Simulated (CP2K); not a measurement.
**TiH4O4 (SMILES O[Ti](O)(O)O) at GFN2-xTB**

Aim: the energy change on altering one bond length of TiH4O4 at GFN2-xTB, from 2 runs. 

The results are computed with CP2K 2026.2.

5 further runs of the same task are left out: 3 that didn't finish, 2 set aside as unsound or not needed.

### 1 Starting point

TiH4O4 has 9 atoms, charge 0, and is taken as a singlet. SMILES: `O[Ti](O)(O)O`. The coordinates come from a PBE0-D4/def2-TZVP relaxation. This is one conformer, not always the lowest.

Bond lengths: O1–Ti2 1.801 Å, Ti2–O3 1.801 Å, Ti2–O4 1.801 Å, Ti2–O5 1.801 Å, O1–H6 0.958 Å, O3–H7 0.958 Å, O4–H8 0.958 Å, O5–H9 0.958 Å. Angles: O1–Ti2–O3 108.5°, O1–Ti2–O4 109.9°, O1–Ti2–O5 110.0°, O3–Ti2–O4 110.0°, O3–Ti2–O5 109.9°, O4–Ti2–O5 108.5°, Ti2–O1–H6 129.5°, Ti2–O3–H7 129.5°, Ti2–O4–H8 129.5°, Ti2–O5–H9 129.6°.

### 2 The energy at GFN2-xTB

gas.inp

```
&GLOBAL
   PROJECT gas
   RUN_TYPE ENERGY
   PRINT_LEVEL MEDIUM
&END GLOBAL

&FORCE_EVAL
   METHOD QUICKSTEP
   &DFT
      &QS
         METHOD XTB
         EPS_DEFAULT 1.0E-10
         &XTB
            GFN_TYPE TBLITE
            &TBLITE
               METHOD GFN2
            &END TBLITE
            CHECK_ATOMIC_CHARGES F
         &END XTB
      &END QS
      &POISSON
         PERIODIC NONE
         POISSON_SOLVER ANALYTIC
      &END POISSON
      &SCF
         SCF_GUESS ATOMIC
         EPS_SCF 1.0E-06
         MAX_SCF 150
         ADDED_MOS 4
         &DIAGONALIZATION
            ALGORITHM STANDARD
         &END DIAGONALIZATION
         &MIXING
            METHOD DIRECT_P_MIXING
            ALPHA 0.4
         &END MIXING
         &SMEAR ON
            METHOD FERMI_DIRAC
            ELECTRONIC_TEMPERATURE [K] 300
         &END SMEAR
      &END SCF
      &PRINT
         &MOMENTS
            PERIODIC F
            REFERENCE COM
            MAX_MOMENT 1
         &END MOMENTS
         &MO ON
            ENERGIES T
            OCCUPATION_NUMBERS T
            NDIGITS 6
            &EACH
               QS_SCF 0
            &END EACH
            ADD_LAST NUMERIC
         &END MO
         &HIRSHFELD OFF
         &END HIRSHFELD
      &END PRINT
   &END DFT
   &SUBSYS
      &CELL
         ABC 13.5 13.8 13.8
         PERIODIC NONE
      &END CELL
      &COORD
         O     -0.125250     1.268390    -1.272730
         Ti     0.000070     0.000090    -0.000050
         O      1.651710    -0.715310    -0.066120
         O     -1.235630    -1.279200    -0.283830
         O     -0.290490     0.726280     1.622320
         H     -0.813470     1.413950    -1.922910
         H      2.270980    -0.885970     0.644480
         H     -1.123140    -2.176250    -0.600550
         H     -0.334770     1.648010     1.879390
      &END COORD
      &TOPOLOGY
         &CENTER_COORDINATES
         &END CENTER_COORDINATES
      &END TOPOLOGY
   &END SUBSYS
&END FORCE_EVAL
```

Command:

```sh
$ OMP_NUM_THREADS=1 cp2k.psmp gas.inp > gas.out
```

Output:

```text
CP2K| version string:                                       CP2K version 2026.2
[...]
 GLOBAL| Method name                                                        CP2K
[...]
 GLOBAL| Run type                                                         ENERGY
[...]
                             - Atoms:                                          9
[...]
                             - Spherical basis functions:                     29
[...]
 Number of electrons:                                                         32
[...]
  *** SCF run converged in    18 steps ***
[...]
  Fermi energy:                                                -0.21989976639843
[...]
 TB_DIPOLE| Moment [Debye]         -0.00107318      -0.00024782       0.00121092
 TB_DIPOLE| Derivative [a.u.]       0.00000000       0.00000000       0.00000000
[...]
 ENERGY| Total FORCE_EVAL ( QS ) energy [hartree]            -19.946173856279799
[...]
```

Run time: 1.2 s. Hardware: 1 thread of Intel Xeon at 2.70GHz, shared host; peak memory 0.19 GiB.

### 3 The distorted shape at the same level

qs.inp

```
&global
  project qs
  run_type ENERGY
  print_level MEDIUM
&end global

&force_eval
  method QUICKSTEP
  &dft
    charge 0
    multiplicity 1
    &qs
      method XTB
      eps_default 1.0E-10
      &xtb
        gfn_type TBLITE
        &tblite
          method GFN2
        &end tblite
        check_atomic_charges F
      &end xtb
    &end qs
    &poisson
      periodic NONE
      poisson_solver ANALYTIC
    &end poisson
    &scf
      scf_guess ATOMIC
      eps_scf 1.0E-06
      max_scf 150
      added_mos 4
      &diagonalization
        algorithm STANDARD
      &end diagonalization
      &mixing
        method DIRECT_P_MIXING
        alpha 0.4
      &end mixing
      &smear ON
        method FERMI_DIRAC
        electronic_temperature [K] 300
      &end smear
    &end scf
    &print
      &moments
        periodic F
        reference COM
        max_moment 1
      &end moments
      &mo ON
        energies T
        occupation_numbers T
        ndigits 6
        &each
          qs_scf 0
        &end each
        add_last NUMERIC
      &end mo
      &hirshfeld OFF
      &end hirshfeld
    &end print
  &end dft
  &subsys
    &cell
      abc [angstrom] 13.5 14.2 14.4
      periodic NONE
    &end cell
    &coord
      O     -0.187912     1.902563    -1.909093
      Ti     0.000070     0.000090    -0.000050
      O      1.651710    -0.715310    -0.066120
      O     -1.235630    -1.279200    -0.283830
      O     -0.290490     0.726280     1.622320
      H     -0.876132     2.048123    -2.559273
      H      2.270980    -0.885970     0.644480
      H     -1.123140    -2.176250    -0.600550
      H     -0.334770     1.648010     1.879390
    &end coord
    &topology
      &center_coordinates
      &end center_coordinates
    &end topology
  &end subsys
&end force_eval
```

Command:

```sh
$ OMP_NUM_THREADS=1 cp2k.psmp -i qs.inp > qs.out 2>&1
```

Output:

```text
CP2K| version string:                                       CP2K version 2026.2
[...]
 GLOBAL| Method name                                                        CP2K
[...]
 GLOBAL| Run type                                                         ENERGY
[...]
                             - Atoms:                                          9
[...]
                             - Spherical basis functions:                     29
[...]
 Number of electrons:                                                         32
[...]
  *** SCF run converged in    25 steps ***
[...]
  Fermi energy:                                                -0.25437092739856
[...]
 TB_DIPOLE| Moment [Debye]          0.46460497      -2.52663584       2.70339724
 TB_DIPOLE| Derivative [a.u.]       0.00000000       0.00000000       0.00000000
[...]
 ENERGY| Total FORCE_EVAL ( QS ) energy [hartree]            -19.803501886502293
[...]
```

It took 1.3 s on 1 thread of Intel Xeon at 2.70GHz, shared host; peak memory 0.19 GiB.

### 4 Summary of results

At GFN2-xTB:

| quantity | value |
| --- | --- |
| first shape: total energy | -19.94617 Eh |
| first shape: dipole moment (from atomic charges alone) | 0.00 D |
| first shape: HOMO energy | -11.32 eV |
| first shape: LUMO energy | -5.11 eV |
| first shape: HOMO–LUMO gap | 6.22 eV |
| first shape: dispersion energy | -9.88 kJ/mol |
| distorted shape: total energy | -19.80350 Eh |
| distorted shape: dipole moment (from atomic charges alone) | 3.73 D |
| distorted shape: HOMO energy | -9.54 eV |
| distorted shape: LUMO energy | -6.04 eV |
| distorted shape: HOMO–LUMO gap | 3.50 eV |
| distorted shape: dispersion energy | -10.38 kJ/mol |
| energy change with the O1–Ti2 bond stretched from 1.801 to 2.702 Å | 3.882 eV |

What this shows: With the O1–Ti2 bond stretched from 1.801 to 2.702 Å the energy rises by 3.88 eV (375 kJ/mol). The first shape isn't relaxed at this level, so the change isn't measured from a minimum. A restricted reference can't describe the breaking bond well at this length. The dipole (distorted shape) comes from point charges on the atoms alone, without atomic dipoles, so it is partial.
